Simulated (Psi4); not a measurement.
# CSe (SMILES [C][Se]), step by step

Aim: a structure relaxation (HF-3c/MINIX), then the harmonic vibrations (HF-3c/MINIX), then a single-point energy (SCS-MP2/aug-cc-pVDZ) of CSe. 

The results are computed with Psi4 1.11.

### Step 1. The molecule

CSe: 2 atoms, total charge 0, spin state singlet. As SMILES, `[C][Se]`. All atoms were displaced at random from a relaxed shape. The run starts from this shape.

Bond lengths: C1–Se2 1.651 Å.

### Step 2. A structure relaxation at HF-3c/MINIX (density fitting) (run 1)

cse.inp

```
memory 1600 MB

molecule {
  0 1
  C     -0.010573     0.064530    -0.007777
  Se     0.052990     0.046242     1.641646
}

set geom_maxiter 60

E = optimize("hf-3c")
```

Launch:

```
$ psi4 -n 1 cse.inp cse.out
```

cse.out:

```text
Psi4 1.11 release

gradient() will perform analytic gradient computation.

   => Loading Basis Set <=

    Name: MINIX
    Role: ORBITAL
    Keyword: BASIS

   => HF3C: Empirical Dispersion <=

        s6 =       1.000000
        s8 =       0.877700
        a1 =       0.417100
        a2 =       2.914900

         ---------------------------------------------------------
                                   SCF
                              RHF Reference
                        1 Threads,   1525 MiB Core
         ---------------------------------------------------------

  ==> Geometry <==

    Molecular point group: c2v
    Full point group: C_inf_v

    Geometry (in Angstrom), charge = 0, multiplicity = 1:

       Center              X                  Y                   Z               Mass
    ------------   -----------------  -----------------  -----------------  -----------------
         C           -0.000000000000     0.000000000000    -1.435238016594    12.000000000000
         SE           0.000000000000     0.000000000000     0.215510582933    79.916521800000

  Running in c2v symmetry.

  Rotational constants: A = ************  B =      0.59294  C =      0.59294 [cm^-1]
  Rotational constants: A = ************  B =  17775.87904  C =  17775.87904 [MHz]
  Nuclear repulsion =   65.395876154357850

  Charge       = 0
  Multiplicity = 1
  Electrons    = 40
  Nalpha       = 20
  Nbeta        = 20

  ==> Algorithm <==

  SCF Algorithm Type is DF.
  DIIS enabled.
  MOM disabled.
  Fractional occupation disabled.
  Guess Type is SAD.
  Energy threshold   = 1.00e-08
  Density threshold  = 1.00e-08
  Integral threshold = 1.00e-12

  ==> Primary Basis <==

  Basis Set: MINIX
    Blend: MINIX
    Number of shells: 15
    Number of basis functions: 37
    Number of Cartesian functions: 40
    Spherical Harmonics?: true
    Max angular momentum: 2

   => Loading Basis Set <=

    Name: (MINIX AUX)
    Role: JKFIT
    Keyword: DF_BASIS_SCF

  ==> Integral Setup <==

  DFHelper Memory: AOs need 0.005 GiB; user supplied 1.118 GiB.
  SCF_SUBTYPE=INCORE selected. In-core MEM_DF algorithm will be used.
  Using in-core AOs.

  ==> MemDFJK: Density-Fitted J/K Matrices <==

    J tasked:                   Yes
    K tasked:                   Yes
    wK tasked:                   No
    Memory [MiB]:              1144
    Algorithm:                 Core
    Schwarz Cutoff:           1E-12
    Mask sparsity (%):       0.7305
    Fitting Condition:        1E-10

   => Auxiliary Basis Set <=

  Basis Set: (MINIX AUX)
    Blend: DEF2-UNIVERSAL-JKFIT
    Number of shells: 85
    Number of basis functions: 341
    Number of Cartesian functions: 460
    Spherical Harmonics?: true
    Max angular momentum: 5

  Minimum eigenvalue in the overlap matrix is 7.2573391679E-02.
  Reciprocal condition number of the overlap matrix is 2.7293915324E-02.
    Using symmetric orthogonalization.

  ==> Pre-Iterations <==

  SCF Guess: Superposition of Atomic Densities via on-the-fly atomic UHF (no occupation information).

   -------------------------
    Irrep   Nso     Nmo
   -------------------------
     A1        18      18
     A2         3       3
     B1         8       8
     B2         8       8
   -------------------------
    Total      37      37
   -------------------------

  ==> Iterations <==

                           Total Energy        Delta E     RMS |[F,P]|

   @DF-RHF iter SAD: -2433.45563863828556   -2.43346e+03   0.00000e+00
   @DF-RHF iter   1: -2436.45061801771908   -2.99498e+00   7.57111e-02 DIIS/ADIIS
   @DF-RHF iter   2: -2436.55337688030977   -1.02759e-01   5.91723e-02 DIIS/ADIIS
   @DF-RHF iter   3: -2437.05118810946124   -4.97811e-01   7.00128e-03 DIIS/ADIIS
   @DF-RHF iter   4: -2437.06621913032131   -1.50310e-02   1.71066e-03 DIIS/ADIIS
   @DF-RHF iter   5: -2437.06743866491934   -1.21953e-03   3.47635e-04 DIIS/ADIIS
   @DF-RHF iter   6: -2437.06752939069065   -9.07258e-05   1.30730e-04 DIIS/ADIIS
   @DF-RHF iter   7: -2437.06754388390755   -1.44932e-05   2.25644e-05 DIIS
   @DF-RHF iter   8: -2437.06754429546436   -4.11557e-07   3.21465e-06 DIIS
   @DF-RHF iter   9: -2437.06754430181900   -6.35464e-09   5.57212e-07 DIIS
   @DF-RHF iter  10: -2437.06754430196588   -1.46883e-10   4.50066e-08 DIIS
   @DF-RHF iter  11: -2437.06754430196679   -9.09495e-13   5.53814e-09 DIIS
  Energy and wave function converged.

  ==> Post-Iterations <==

    Orbital Energies [Eh]
    ---------------------

    Doubly Occupied:

       1A1  -460.806243     2A1   -60.638229     1B2   -54.253684
       1B1   -54.253684     3A1   -54.253428     4A1   -11.219618
       5A1    -8.923512     6A1    -6.660793     2B2    -6.655808
       2B1    -6.655808     7A1    -2.648986     3B2    -2.644968
       3B1    -2.644968     8A1    -2.642216     1A2    -2.642216
       9A1    -1.041300    10A1    -0.662212    11A1    -0.429403
       4B2    -0.415479     4B1    -0.415479

    Virtual:

       5B2     0.103048     5B1     0.103048    12A1     0.285095
      13A1     0.400387     2A2     0.657532    14A1     0.657532
       6B2     0.681907     6B1     0.681907    15A1     0.750289
       7B2     0.779250     7B1     0.779250    16A1     1.221832
      17A1     3.481349     3A2     3.481349     8B2     3.518597
       8B1     3.518597    18A1     3.637445

    Final Occupation by Irrep:
             A1    A2    B1    B2
    DOCC [    11,    1,    4,    4 ]
    NA   [    11,    1,    4,    4 ]
    NB   [    11,    1,    4,    4 ]

  @DF-RHF Final Energy: -2437.06754430196679

   => Energetics <=

    Nuclear Repulsion Energy =             65.3958761543578504
    One-Electron Energy =               -3523.9014248679177399
    Two-Electron Energy =                1021.4426805370231932
    Total Energy =                      -2437.0675443019667910
[... 14 lines left out ...]
 Dipole X            :          0.0000000            0.0000000            0.0000000
 Dipole Y            :          0.0000000            0.0000000            0.0000000
 Dipole Z            :          2.8099831           -2.4265374            0.3834457
[... 87 lines left out ...]
	                                 ==> Convergence Check <==
[... 1 line left out ...]
	Measures of convergence in internal coordinates in au.
[... 4 lines left out ...]
	   Step    Total Energy     Delta E     Max Force     RMS Force      Max Disp      RMS Disp   ~
[... 1 line left out ...]
	  Convergence Criteria     1.00e-06 *    3.00e-04 *             o    1.20e-03 *             o~
[... 95 lines left out ...]
                           Total Energy        Delta E     RMS |[F,P]|
[... 1 line left out ...]
   @DF-RHF iter   0: -2437.05622397587877   -2.43706e+03   5.76546e-03
   @DF-RHF iter   1: -2437.06783101894462   -1.16070e-02   2.92774e-04 DIIS/ADIIS
   @DF-RHF iter   2: -2437.06786300448221   -3.19855e-05   9.59707e-05 DIIS
   @DF-RHF iter   3: -2437.06786503965577   -2.03517e-06   3.85463e-05 DIIS
   @DF-RHF iter   4: -2437.06786538494271   -3.45287e-07   9.47583e-06 DIIS
   @DF-RHF iter   5: -2437.06786544217448   -5.72318e-08   5.29785e-06 DIIS
   @DF-RHF iter   6: -2437.06786545113891   -8.96443e-09   9.74312e-07 DIIS
   @DF-RHF iter   7: -2437.06786545213890   -9.99989e-10   4.21002e-07 DIIS
   @DF-RHF iter   8: -2437.06786545231671   -1.77806e-10   4.94842e-08 DIIS
   @DF-RHF iter   9: -2437.06786545231944   -2.72848e-12   3.73824e-09 DIIS
  Energy and wave function converged.
[... 3 lines left out ...]
    Final Occupation by Irrep:
[... 5 lines left out ...]
  @DF-RHF Final Energy: -2437.06786545231944
[... 3 lines left out ...]
    Nuclear Repulsion Energy =             64.4639545176197259
    One-Electron Energy =               -3522.0843054372608094
    Two-Electron Energy =                1020.5572154100990474
    Total Energy =                      -2437.0678654523194382
[... 14 lines left out ...]
 Dipole X            :          0.0000000           -0.0000000           -0.0000000
 Dipole Y            :          0.0000000            0.0000000            0.0000000
 Dipole Z            :          2.7848879           -2.4616166            0.3232713
[... 66 lines left out ...]
	                                 ==> Convergence Check <==
[... 1 line left out ...]
	Measures of convergence in internal coordinates in au.
[... 4 lines left out ...]
	   Step    Total Energy     Delta E     Max Force     RMS Force      Max Disp      RMS Disp
[... 1 line left out ...]
	  Convergence Criteria     1.00e-06 *    3.00e-04 *             o    1.20e-03 *             o
[... 39 lines left out ...]
  Charge       = 0
  Multiplicity = 1
  Electrons    = 40
  Nalpha       = 20
  Nbeta        = 20

   => Auxiliary Basis Set <=

  Basis Set: (MINIX AUX)
    Blend: DEF2-UNIVERSAL-JKFIT
    Number of shells: 85
    Number of basis functions: 341
    Number of Cartesian functions: 460
    Spherical Harmonics?: true
    Max angular momentum: 5

  Minimum eigenvalue in the overlap matrix is 7.3661518078E-02.
  Reciprocal condition number of the overlap matrix is 2.7834182127E-02.
    Using symmetric orthogonalization.

  ==> Iterations <==

                           Total Energy        Delta E     RMS |[F,P]|

   @DF-RHF iter   0: -2437.07011971221482   -2.43707e+03   1.07364e-03
   @DF-RHF iter   1: -2437.06788444737504    2.23526e-03   5.50690e-05 DIIS
   @DF-RHF iter   2: -2437.06788555324420   -1.10587e-06   1.85496e-05 DIIS
   @DF-RHF iter   3: -2437.06788562650945   -7.32653e-08   8.00339e-06 DIIS
   @DF-RHF iter   4: -2437.06788564049111   -1.39817e-08   1.87933e-06 DIIS
   @DF-RHF iter   5: -2437.06788564275894   -2.26783e-09   1.11016e-06 DIIS
   @DF-RHF iter   6: -2437.06788564316184   -4.02906e-10   1.87045e-07 DIIS
   @DF-RHF iter   7: -2437.06788564319640   -3.45608e-11   7.78609e-08 DIIS
   @DF-RHF iter   8: -2437.06788564320550   -9.09495e-12   9.05762e-09 DIIS
  Energy and wave function converged.

  ==> Post-Iterations <==

    Orbital Energies [Eh]
    ---------------------

    Doubly Occupied:

       1A1  -460.805897     2A1   -60.637518     1B1   -54.252987
       1B2   -54.252987     3A1   -54.252794     4A1   -11.224275
       5A1    -8.922395     6A1    -6.659558     2B1    -6.654690
       2B2    -6.654690     7A1    -2.647728     3B2    -2.643876
       3B1    -2.643876     1A2    -2.641065     8A1    -2.641065
       9A1    -1.034939    10A1    -0.664357    11A1    -0.430337
       4B1    -0.412099     4B2    -0.412099

    Virtual:

       5B2     0.099767     5B1     0.099767    12A1     0.281463
      13A1     0.399754     2A2     0.659244    14A1     0.659244
       6B1     0.682796     6B2     0.682796    15A1     0.746804
       7B1     0.775681     7B2     0.775681    16A1     1.203816
       3A2     3.482868    17A1     3.482868     8B1     3.518471
       8B2     3.518471    18A1     3.643901

    Final Occupation by Irrep:
             A1    A2    B1    B2
    DOCC [    11,    1,    4,    4 ]
    NA   [    11,    1,    4,    4 ]
    NB   [    11,    1,    4,    4 ]

  @DF-RHF Final Energy: -2437.06788564320550

   => Energetics <=

    Nuclear Repulsion Energy =             64.6383539064420773
    One-Electron Energy =               -3522.4245677034186883
    Two-Electron Energy =                1020.7230482114923689
    Total Energy =                      -2437.0678856432054999

Computation Completed

Properties will be evaluated at   0.000000,   0.000000,   0.000000 [a0]

Properties computed using the SCF density matrix

 Multipole Moments:

 ------------------------------------------------------------------------------------
     Multipole            Electronic (a.u.)      Nuclear  (a.u.)        Total (a.u.)
 ------------------------------------------------------------------------------------

 L = 1.  Multiply by 2.5417464519 to convert [e a0] to [Debye]
 Dipole X            :          0.0000000            0.0000000            0.0000000
 Dipole Y            :          0.0000000           -0.0000000           -0.0000000
 Dipole Z            :          2.7896596           -2.4549749            0.3346847
 Magnitude           :                                                    0.3346847

 ------------------------------------------------------------------------------------

	total time  =          1 seconds =       0.02 minutes

         ------------------------------------------------------------
                                   SCF GRAD
         ------------------------------------------------------------

  ==> Geometry <==

    Molecular point group: c2v
    Full point group: C_inf_v

    Geometry (in Angstrom), charge = 0, multiplicity = 1:

       Center              X                  Y                   Z               Mass
    ------------   -----------------  -----------------  -----------------  -----------------
         C            0.000000000000    -0.000000000000    -1.452058134418    12.000000000000
         SE           0.000000000000     0.000000000000     0.218036236069    79.916521800000

  Nuclear repulsion =   64.638353906442077

   => Auxiliary Basis Set <=

  Basis Set: (MINIX AUX)
    Blend: DEF2-UNIVERSAL-JKFIT
    Number of shells: 85
    Number of basis functions: 341
    Number of Cartesian functions: 460
    Spherical Harmonics?: true
    Max angular momentum: 5

  -Total Gradient:
     Atom            X                  Y                   Z
    ------   -----------------  -----------------  -----------------
       1        0.000000000000     0.000000000000    -0.000223000661
       2       -0.000000000000     0.000000000000     0.000223000680

	total time  =          0 seconds =       0.00 minutes

    			-----------------------------------------

    			 OPTKING 3.0: for geometry optimizations

    			        with contributions from

    			-----------------------------------------

	                            ===> Fragment 1 <==

	 Z (Atomic Numbers)          Masses                          Geom
	       6.000000            12.000000          0.00000000 -0.00000000 -2.74399219
	      34.000000            79.916522          0.00000000  0.00000000  0.41202877

	 - Coordinate -           - BOHR/RAD -       - ANG/DEG -
	 R(1,2)           =         3.156021           1.670094

	        --- Internal Coordinate Step in ANG or DEG, aJ/ANG or AJ/DEG ---
	-------------------------------------------------------------------------------
	           Coordinate      Previous         Force          Change          New
	           ----------      --------        ------          ------        ------
	               R(1,2)       1.67009       -0.00184       -0.00022       1.66987
	-------------------------------------------------------------------------------

	                                 ==> Convergence Check <==

	Measures of convergence in internal coordinates in au.

	Criteria marked as inactive (o), active & met (*), and active & unmet ( ).

	----------------------------------------------------------------------------------------------
	   Step    Total Energy     Delta E     Max Force     RMS Force      Max Disp      RMS Disp
	----------------------------------------------------------------------------------------------
	  Convergence Criteria     1.00e-06 *    3.00e-04 *             o    1.20e-03 *             o
	----------------------------------------------------------------------------------------------
	     3   -2437.06788564   -2.02e-05      2.23e-04 *    2.23e-04 o    4.19e-04 *    4.19e-04 o  ~
	----------------------------------------------------------------------------------------------

Next Geometry in Ang
	Fragment 1 (Ang)

	    C   0.0000000000  -0.0000000000  -1.4519471992
	   Se   0.0000000000   0.0000000000   0.2179253009

    Final optimized geometry and variables:
    Molecular point group: c2v
    Full point group: C_inf_v

    Geometry (in Angstrom), charge = 0, multiplicity = 1:

    C           -0.000000000000     0.000000000000    -1.452058134418
    SE           0.000000000000     0.000000000000     0.218036236069

    Psi4 run time: 0:00:03.96

[set-up sections that repeat, and orbital energies of the middle runs, are left out above]
```

Standard output:

```text
Optimizer: Optimization complete!
```

Wall time 5.1 s (1 thread of Intel Xeon 6975P-C (Granite Rapids), shared host); peak memory 0.23 GiB.

Steps, from the record of the run:

```tsv
step	energy from the first frame kept (eV)	largest force (eV/Å)
0	0.0000	0.9884
1	-0.0087	0.2309
2	-0.0093	0.0115
```

After the run. Bond lengths: C1–Se2 1.670 Å.

(Continued in part 2 of 2.)
